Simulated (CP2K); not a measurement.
# CH6FNSn (SMILES [CH3][SnH]([NH2])[F]) at GFN1-xTB

Aim: the vertical ionisation energy of CH6FNSn at GFN1-xTB, from 2 runs. 

The calculation is run with CP2K 2026.2.

1 further run of the same task is left out (it didn't finish). Runs told in other sessions of the task aren't counted.

### 1 Starting point

The species is CH6FNSn (10 atoms), meant as a singlet with charge 0. SMILES: `[CH3][SnH]([NH2])[F]`. Geometry: relaxed at PBE0-D4/def2-TZVP. This is one conformer, not always the lowest.

Bond lengths: C1–Sn2 2.121 Å, Sn2–N3 2.000 Å, Sn2–F4 1.931 Å, C1–H5 1.090 Å, C1–H6 1.090 Å, C1–H7 1.089 Å, Sn2–H8 1.704 Å, N3–H9 1.008 Å, N3–H10 1.008 Å. Some angles: C1–Sn2–N3 111.9°, C1–Sn2–F4 103.5°, N3–Sn2–F4 105.0°, C1–Sn2–H8 120.3°, N3–Sn2–H8 111.0°, F4–Sn2–H8 103.2°, Sn2–C1–H5 108.9°, Sn2–C1–H6 110.7°, Sn2–C1–H7 109.4°, Sn2–N3–H9 117.9°.

### 2 A single-point energy at GFN1-xTB

job.inp reads:

```
&FORCE_EVAL
 METHOD QS
 &DFT
  CHARGE 0
  MULTIPLICITY 1
  &QS
   METHOD XTB
   EPS_DEFAULT 1.0E-10
   &XTB
    GFN_TYPE 1
    CHECK_ATOMIC_CHARGES F
   &END
  &END
  &POISSON
   PERIODIC NONE
   POISSON_SOLVER ANALYTIC
  &END
  &SCF
   SCF_GUESS ATOMIC
   EPS_SCF 1.0E-07
   MAX_SCF 100
   ADDED_MOS 2
   &DIAGONALIZATION
    ALGORITHM STANDARD
   &END
   &MIXING
    METHOD BROYDEN_MIXING
    ALPHA 0.3
    NBUFFER 8
   &END
  &END
  &PRINT
   &MOMENTS
    PERIODIC F
    REFERENCE COM
    MAX_MOMENT 1
   &END
   &MO ON
    ENERGIES T
    OCCUPATION_NUMBERS T
    NDIGITS 6
    &EACH
     QS_SCF 0
    &END
    ADD_LAST NUMERIC
   &END
   &HIRSHFELD OFF
   &END
  &END
 &END
 &SUBSYS
  &CELL
   ABC [angstrom] 12.4 12 11.6
   PERIODIC NONE
  &END
  &COORD
   UNIT bohr
   C     -1.9337567     2.2429159     0.5775003
   Sn    -0.0238105    -0.8014328    -1.1958187
   N      2.8765411    -2.0507308     0.8802344
   F     -2.4728956    -3.5061979    -1.1213635
   H     -2.2516087     1.7676498     2.5566105
   H     -0.8171176     3.9697477     0.4588255
   H     -3.7516733     2.5369573    -0.3426073
   H      0.7810238    -0.6222868    -4.3091425
   H      3.2497620    -1.1540557     2.5193829
   H      4.5005717    -2.4793207    -0.0183303
  &END
  &TOPOLOGY
   &CENTER_COORDINATES
   &END
  &END
 &END
&END
&GLOBAL
 PROJECT job
 RUN_TYPE ENERGY
 PRINT_LEVEL MEDIUM
&END
```

On the command line:

```bash
$ OMP_NUM_THREADS=1 cp2k.psmp -i job.inp -o job.out
```

Output:

```text
CP2K| version string:                                       CP2K version 2026.2
[...]
 GLOBAL| Method name                                                        CP2K
[...]
 GLOBAL| Run type                                                         ENERGY
[...]
                             - Atoms:                                         10
[...]
                             - Spherical basis functions:                     33
[...]
 Number of electrons:                                                         26
[...]
     1 NoMix/Diag. 0.30E+00    0.0     0.60320373       -16.0634697063 -1.61E+01
[...]
    40 Broy./Diag. 0.30E+00    0.0     0.00000008       -16.1791661585 -1.15E-08
  *** SCF run converged in    40 steps ***
[...]
 TB_DIPOLE| Moment [Debye]          2.13428544       3.31600625      -0.33323147
 TB_DIPOLE| Derivative [a.u.]       0.00000000       0.00000000       0.00000000
[...]
 ENERGY| Total FORCE_EVAL ( QS ) energy [hartree]            -16.179166158483582
[...]
```

Run time: 0.4 s. Hardware: 1 thread of Arm Neoverse V1, shared host.

### 3 The doublet cation

qs.inp reads:

```
&force_eval
 method Quickstep
 &dft
  charge 1
  multiplicity 2
  unrestricted_kohn_sham T
  &qs
   method XTB
   eps_default 1.0E-10
   &xtb
    gfn_type 1
    check_atomic_charges F
   &end xtb
  &end qs
  &poisson
   periodic NONE
   poisson_solver ANALYTIC
  &end poisson
  &scf
   scf_guess ATOMIC
   eps_scf 1.0E-07
   max_scf 40
   &ot
    minimizer CG
    preconditioner FULL_SINGLE_INVERSE
   &end ot
   &outer_scf
    eps_scf 1.0E-07
    max_scf 10
   &end outer_scf
  &end scf
  &print
   &moments
    periodic F
    reference COM
    max_moment 1
   &end moments
   &mo_cubes
    nlumo 3
    nhomo -1
    write_cube F
   &end mo_cubes
   &hirshfeld OFF
   &end hirshfeld
  &end print
 &end dft
 &subsys
  &cell
   abc 12.4 12 11.6
   periodic NONE
  &end cell
  &coord
   UNIT bohr
   C     -1.9337567     2.2429159     0.5775003
   Sn    -0.0238105    -0.8014328    -1.1958187
   N      2.8765411    -2.0507308     0.8802344
   F     -2.4728956    -3.5061979    -1.1213635
   H     -2.2516087     1.7676498     2.5566105
   H     -0.8171176     3.9697477     0.4588255
   H     -3.7516733     2.5369573    -0.3426073
   H      0.7810238    -0.6222868    -4.3091425
   H      3.2497620    -1.1540557     2.5193829
   H      4.5005717    -2.4793207    -0.0183303
  &end coord
  &topology
   &center_coordinates
   &end center_coordinates
  &end topology
 &end subsys
&end force_eval

&global
 project_name qs
 run_type ENERGY
 print_level MEDIUM
&end global
```

On the command line:

```bash
$ OMP_NUM_THREADS=1 cp2k.psmp -i qs.inp -o qs.out
```

Output:

```text
CP2K| version string:                                       CP2K version 2026.2
[...]
 GLOBAL| Method name                                                        CP2K
[...]
 GLOBAL| Run type                                                         ENERGY
[...]
                             - Atoms:                                         10
[...]
                             - Spherical basis functions:                     33
[...]
 Number of electrons:                                                         13
[...]
     1 OT CG       0.80E-01    0.0     0.05083603       -15.4192047390 -1.54E+01
[...]
     1 OT CG       0.80E-01    0.0     0.00000007       -15.6338284645 -9.13E-13
  *** SCF run converged in     1 steps ***
[...]
 TB_DIPOLE| Moment [Debye]          3.69012060       4.21116779       1.39417872
 TB_DIPOLE| Derivative [a.u.]       0.00000000       0.00000000       0.00000000
[...]
 ENERGY| Total FORCE_EVAL ( QS ) energy [hartree]            -15.633828464515998
[...]
```

It took 1.2 s on 1 thread of Arm Neoverse V1, shared host; peak memory 0.15 GiB.

### 4 Results

Level: GFN1-xTB.

| quantity | value |
| --- | --- |
| singlet CH6FNSn: total energy | -16.17917 Eh |
| singlet CH6FNSn: dipole moment (from atomic charges alone) | 3.96 D |
| singlet CH6FNSn: HOMO energy | -11.15 eV |
| singlet CH6FNSn: LUMO energy | -6.75 eV |
| singlet CH6FNSn: HOMO–LUMO gap | 4.41 eV |
| singlet CH6FNSn: dispersion energy | -7.05 kJ/mol |
| doublet cation: total energy | -15.63383 Eh |
| doublet cation: HOMO energy (highest over α and β) | -18.19 eV |
| doublet cation: dispersion energy | -7.05 kJ/mol |
| vertical ionisation energy (to the doublet cation) | 14.839 eV |

What this shows: Removing an electron at fixed nuclei costs 14.84 eV (342 kcal/mol). No empirical shift is applied, and without it xTB methods put this difference several eV too high. The dipole (singlet CH6FNSn) comes from point charges on the atoms alone, without atomic dipoles, so it is partial.
